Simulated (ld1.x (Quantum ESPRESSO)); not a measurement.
**Pd: generating and testing an ultrasoft potential**

Do these settings give a usable potential? It is generated, then checked for transferability, scattering, ghosts and hardness.

Method: ld1.x (Quantum ESPRESSO) 7.5, PBE, scalar-relativistic.

## (1) The atom and the settings

Typed settings, in words:

```json
{"element": "palladium (Pd, Z = 46)", "type": "ultrasoft", "frozen core": "[Kr]", "valence charge": "10", "reference configuration": "4d9 5s0 5p0 (charge +1)", "partial waves": "5s (bound, empty): rcut 1.65, rcutus 1.85 bohr; 5s channel at -0.5 Ry: rcut 1.65, rcutus 1.85 bohr; 5p (bound, empty): rcut 2.75, rcutus 3.55 bohr; 5p channel at 0.1 Ry: rcut 2.75, rcutus 3.55 bohr; 4d (bound): rcut 1.05, rcutus 1.25 bohr; 4d channel at 1 Ry: rcut 1.05, rcutus 1.25 bohr", "local potential": "all-electron potential smoothed inside 1.10 bohr (lloc = -1)", "core correction": "Bessel-smoothed model core inside 0.65 bohr", "augmentation charge": "PSQ, radius 1.00 bohr"}
```

The outer shells as boxes (Hund's rule for the drawing; the calculation is spin-unpolarised):

```
[Kr] core
4d [↑↓][↑↓][↑↓][↑↓][↑ ]
5s [  ]
5p [  ][  ][  ]
```

The nodes and maxima of the atom's own shells, from an earlier all-electron run, set the scale for the radii.

All-electron outer shells of the reference configuration (PBE, scalar-relativistic, ld1.x):

```
shell  level (eV)  outermost node (bohr)  outermost maximum (bohr)
   4s      -96.68                   0.45                      0.85
   4p      -62.47                   0.46                      0.91
   4d      -14.61                   0.45                      1.09
   5s      -11.04                   1.14                      2.45
   5p       -6.25                   1.29                      3.15
```

## (2) The generation run

The input, Pd.in:

```
 &input
   title='Pd', zed=46., rel=1, dft='PBE', iswitch=3,
   config='[Kr] 4d9 5s0 5p0',
   nld=3, rlderiv=3.85, eminld=-3.0, emaxld=5.0, deld=0.02
 /
 &inputp
   pseudotype=3, tm=.true., lloc=-1, rcloc=1.10,
   nlcc=.true., new_core_ps=.true., rcore=0.65,
   which_augfun='PSQ', rmatch_augfun=1.00,
   file_pseudopw='Pd.UPF', file_wfcaegen='ae.wfc', file_wfcncgen='nc.wfc', file_beta='beta', file_chi='chi', file_wfcusgen='us.wfc'
 /
6
5S  1  0   0.00   0.00  1.65  1.85  0.0
5S  1  0   0.00  -0.50  1.65  1.85  0.0
5P  2  1   0.00   0.00  2.75  3.55  0.0
5P  2  1   0.00   0.10  2.75  3.55  0.0
4D  3  2   9.00   0.00  1.05  1.25  0.0
4D  3  2   0.00   1.00  1.05  1.25  0.0
 &test
   configts(1)='4d9 5s0 5p0'
 /
```

Started as:

```sh
ld1.x < Pd.in > Pd.out
```

Output in Pd.out (without the banner and most projector matrices):

```text
     Program LD1 v.7.5
     --------------------------- All-electron run ----------------------------

     Pd
     scalar relativistic calculation

     atomic number is 46.00
     dft =PBE   lsd =0 sic =0 latt =0  beta=0.20 tr2=1.0E-14
     Exchange-correlation= PBE
                           (   1   4   3   4   0   0   0)
     mesh =1235 r(mesh) =  99.12271 a.u. xmin = -7.00 dx = 0.01250
     1 Ry =  13.60569312 eV, c = 137.03599908

     n l     nl                  e(Ry)          e(Ha)          e(eV)
     1 0     1S 1( 2.00)     -1777.0292      -888.5146    -24177.7137
     2 0     2S 1( 2.00)      -260.1602      -130.0801     -3539.6593
     2 1     2P 1( 6.00)      -233.3283      -116.6641     -3174.5930
     3 0     3S 1( 2.00)       -47.5877       -23.7939      -647.4643
     3 1     3P 1( 6.00)       -38.7683       -19.3842      -527.4697
     4 0     4S 1( 2.00)        -7.1059        -3.5530       -96.6809
     4 1     4P 1( 6.00)        -4.5911        -2.2956       -62.4652
     3 2     3D 1(10.00)       -24.7625       -12.3812      -336.9104
     4 2     4D 1( 9.00)        -1.0741        -0.5371       -14.6140
     5 0     5S 1( 0.00)        -0.8116        -0.4058       -11.0421
     5 1     5P 1( 0.00)        -0.4594        -0.2297        -6.2510

     final scf error:  3.6E-15 reached in  27 iterations

     Etot =  -10091.118567 Ry,   -5045.559283 Ha, -137296.662487 eV

     Ekin =   10467.157429 Ry,    5233.578715 Ha,  142412.931852 eV
     Encl =  -24348.411417 Ry,  -12174.205709 Ha, -331277.013778 eV
     Eh   =    4077.284356 Ry,    2038.642178 Ha,   55474.279726 eV
     Exc  =    -287.148935 Ry,    -143.574467 Ha,   -3906.860286 eV

     normalization and overlap integrals

     s(1S/1S) =  1.000000  <r> =   0.0319  <r2> =    0.0014  r(max) =   0.0207
     s(2S/2S) =  1.000000  <r> =   0.1383  <r2> =    0.0226  r(max) =   0.1175
     s(2P/2P) =  1.000000  <r> =   0.1206  <r2> =    0.0178  r(max) =   0.0938
     s(3S/3S) =  1.000000  <r> =   0.3793  <r2> =    0.1646  r(max) =   0.3401
     s(3P/3P) =  1.000000  <r> =   0.3787  <r2> =    0.1666  r(max) =   0.3358
     s(4S/4S) =  1.000000  <r> =   0.9454  <r2> =    1.0134  r(max) =   0.8469
     s(4P/4P) =  1.000000  <r> =   1.0404  <r2> =    1.2418  r(max) =   0.9129
     s(3D/3D) =  1.000000  <r> =   0.3576  <r2> =    0.1526  r(max) =   0.2819
     s(4D/4D) =  1.000000  <r> =   1.4611  <r2> =    2.6173  r(max) =   1.0875
     s(5S/5S) =  1.000000  <r> =   2.8975  <r2> =    9.5614  r(max) =   2.4507
     s(5P/5P) =  1.000000  <r> =   3.7795  <r2> =   16.3663  r(max) =   3.1467

     ------------------------ End of All-electron run ------------------------

     --------------------- Generating US pseudopotential ---------------------

      Generating local potential from pseudized AE potential:
      Matching radius rcloc =   1.1000

      Local pseudo, rcloc= 1.101 Estimated cut-off energy=    20.50 Ry

      Computing core charge for nlcc:

       r > 0.65 : true rho core
      Core charge pseudized with two Bessel functions
      Integrated core pseudo-charge :  18.92
      Wfc-us  5S rcutus= 1.861  Estimated cut-off energy=    34.03 Ry
      Wfc-us  5S rcutus= 1.861  Estimated cut-off energy=    34.32 Ry
      Wfc-us  5P rcutus= 3.566  Estimated cut-off energy=     6.02 Ry
      Wfc-us  5P rcutus= 3.566  Estimated cut-off energy=     7.69 Ry
      Wfc-us  4D rcutus= 1.248  Estimated cut-off energy=    72.30 Ry
      Wfc-us  4D rcutus= 1.248  Estimated cut-off energy=    77.95 Ry

     Q pseudized with Bessel functions
     Expected ecutrho=     389.4270 due to l1=  2   l2=  2

     ------------------- End of pseudopotential generation -------------------

     [... the all-electron block is printed once more ...]


     Computing logarithmic derivative in   3.86758

       Warning: n=1, l=0 expected 0 nodes, found 1
       Setting wfc to zero for this iteration
       (This warning will only be printed once per wavefunction)

       Zero norm: self consistency problem; state:  2 (l=  0, j=0.0)
     Computing logarithmic derivative in   3.86758
     Computing the partial wave expansion
     R is outside the sphere for l=    0 j= 0.00
     R is outside the sphere for l=    0 j= 0.00
     R is outside the sphere for l=    1 j= 0.00
     R is outside the sphere for l=    1 j= 0.00
     R is outside the sphere for l=    2 j= 0.00
     R is outside the sphere for l=    2 j= 0.00

     ---------------------- Testing the pseudopotential ----------------------

     Pd
     scalar relativistic calculation

     atomic number is 46.00   valence charge is 10.00
     dft =PBE   lsd =0 sic =0 latt =0  beta=0.20 tr2=1.0E-14
     mesh =1235 r(mesh) =  99.12271 xmin = -7.00 dx = 0.01250

     n l     nl             e AE (Ry)        e PS (Ry)    De AE-PS (Ry)
     3 2     4D   1( 9.00)       -1.07411       -1.07411        0.00000
     1 0     5S   1( 0.00)       -0.81158       -0.81158        0.00000
     2 1     5P   1( 0.00)       -0.45944       -0.45944        0.00000

     eps = 8.6E-18  iter =  4

     Etot =  -10091.118567 Ry,   -5045.559283 Ha, -137296.662487 eV
     Etotps =  -112.844253 Ry,     -56.422126 Ha,   -1535.324270 eV

     Ekin =      56.982801 Ry,      28.491401 Ha,     775.290509 eV
     Encl =    -158.483978 Ry,     -79.241989 Ha,   -2156.284367 eV
     Ehrt =      50.493283 Ry,      25.246642 Ha,     686.996115 eV
     Ecxc =     -68.522340 Ry,     -34.261170 Ha,    -932.293928 eV
     (Ecc =     -54.059878 Ry,     -27.029939 Ha,    -735.522109 eV)
     Epseu=       6.685981 Ry,       3.342990 Ha,      90.967401 eV

     ---------------------- End of pseudopotential test ----------------------
```

It took 4.4 s on 1 thread of Intel Xeon 6975P-C, shared host. This counts the later configuration tests of the new file too.

Partial waves on a coarse radial grid (AE all-electron, PS pseudo):

| r (bohr) | 4d AE | 4d PS | 5p AE | 5p PS |
| --- | --- | --- | --- | --- |
| 0.178 | -0.3980 | 0.0241 | 0.0621 | 0.0063 |
| 0.355 | -0.2502 | 0.1626 | 0.0988 | 0.0249 |
| 0.533 | 0.2385 | 0.4191 | -0.0969 | 0.0549 |
| 0.710 | 0.6190 | 0.6824 | -0.2158 | 0.0943 |
| 0.888 | 0.8183 | 0.8440 | -0.2159 | 0.1415 |
| 1.065 | 0.8773 | 0.8835 | -0.1400 | 0.1936 |
| 1.243 | 0.8553 | 0.8554 | -0.0310 | 0.2486 |
| 1.420 | 0.7940 | 0.7940 | 0.0830 | 0.3035 |
| 1.598 | 0.7167 | 0.7167 | 0.1899 | 0.3566 |
| 1.775 | 0.6370 | 0.6370 | 0.2829 | 0.4053 |
| 1.953 | 0.5601 | 0.5601 | 0.3613 | 0.4486 |
| 2.130 | 0.4895 | 0.4895 | 0.4244 | 0.4851 |
| 2.308 | 0.4256 | 0.4256 | 0.4739 | 0.5147 |
| 2.485 | 0.3691 | 0.3691 | 0.5107 | 0.5370 |
| 2.662 | 0.3194 | 0.3194 | 0.5366 | 0.5525 |
| 2.840 | 0.2756 | 0.2756 | 0.5533 | 0.5618 |
| 3.018 | 0.2375 | 0.2375 | 0.5618 | 0.5657 |
| 3.195 | 0.2046 | 0.2046 | 0.5634 | 0.5647 |
| 3.373 | 0.1759 | 0.1759 | 0.5593 | 0.5595 |
| 3.550 | 0.1512 | 0.1512 | 0.5504 | 0.5504 |
| 3.728 | 0.1297 | 0.1297 | 0.5374 | 0.5374 |
| 3.905 | 0.1113 | 0.1113 | 0.5213 | 0.5213 |
| 4.083 | 0.0953 | 0.0953 | 0.5026 | 0.5026 |
| 4.260 | 0.0816 | 0.0816 | 0.4820 | 0.4820 |
| 4.438 | 0.0697 | 0.0697 | 0.4599 | 0.4599 |
| 4.615 | 0.0595 | 0.0595 | 0.4370 | 0.4370 |

[end of part 1 of 2]
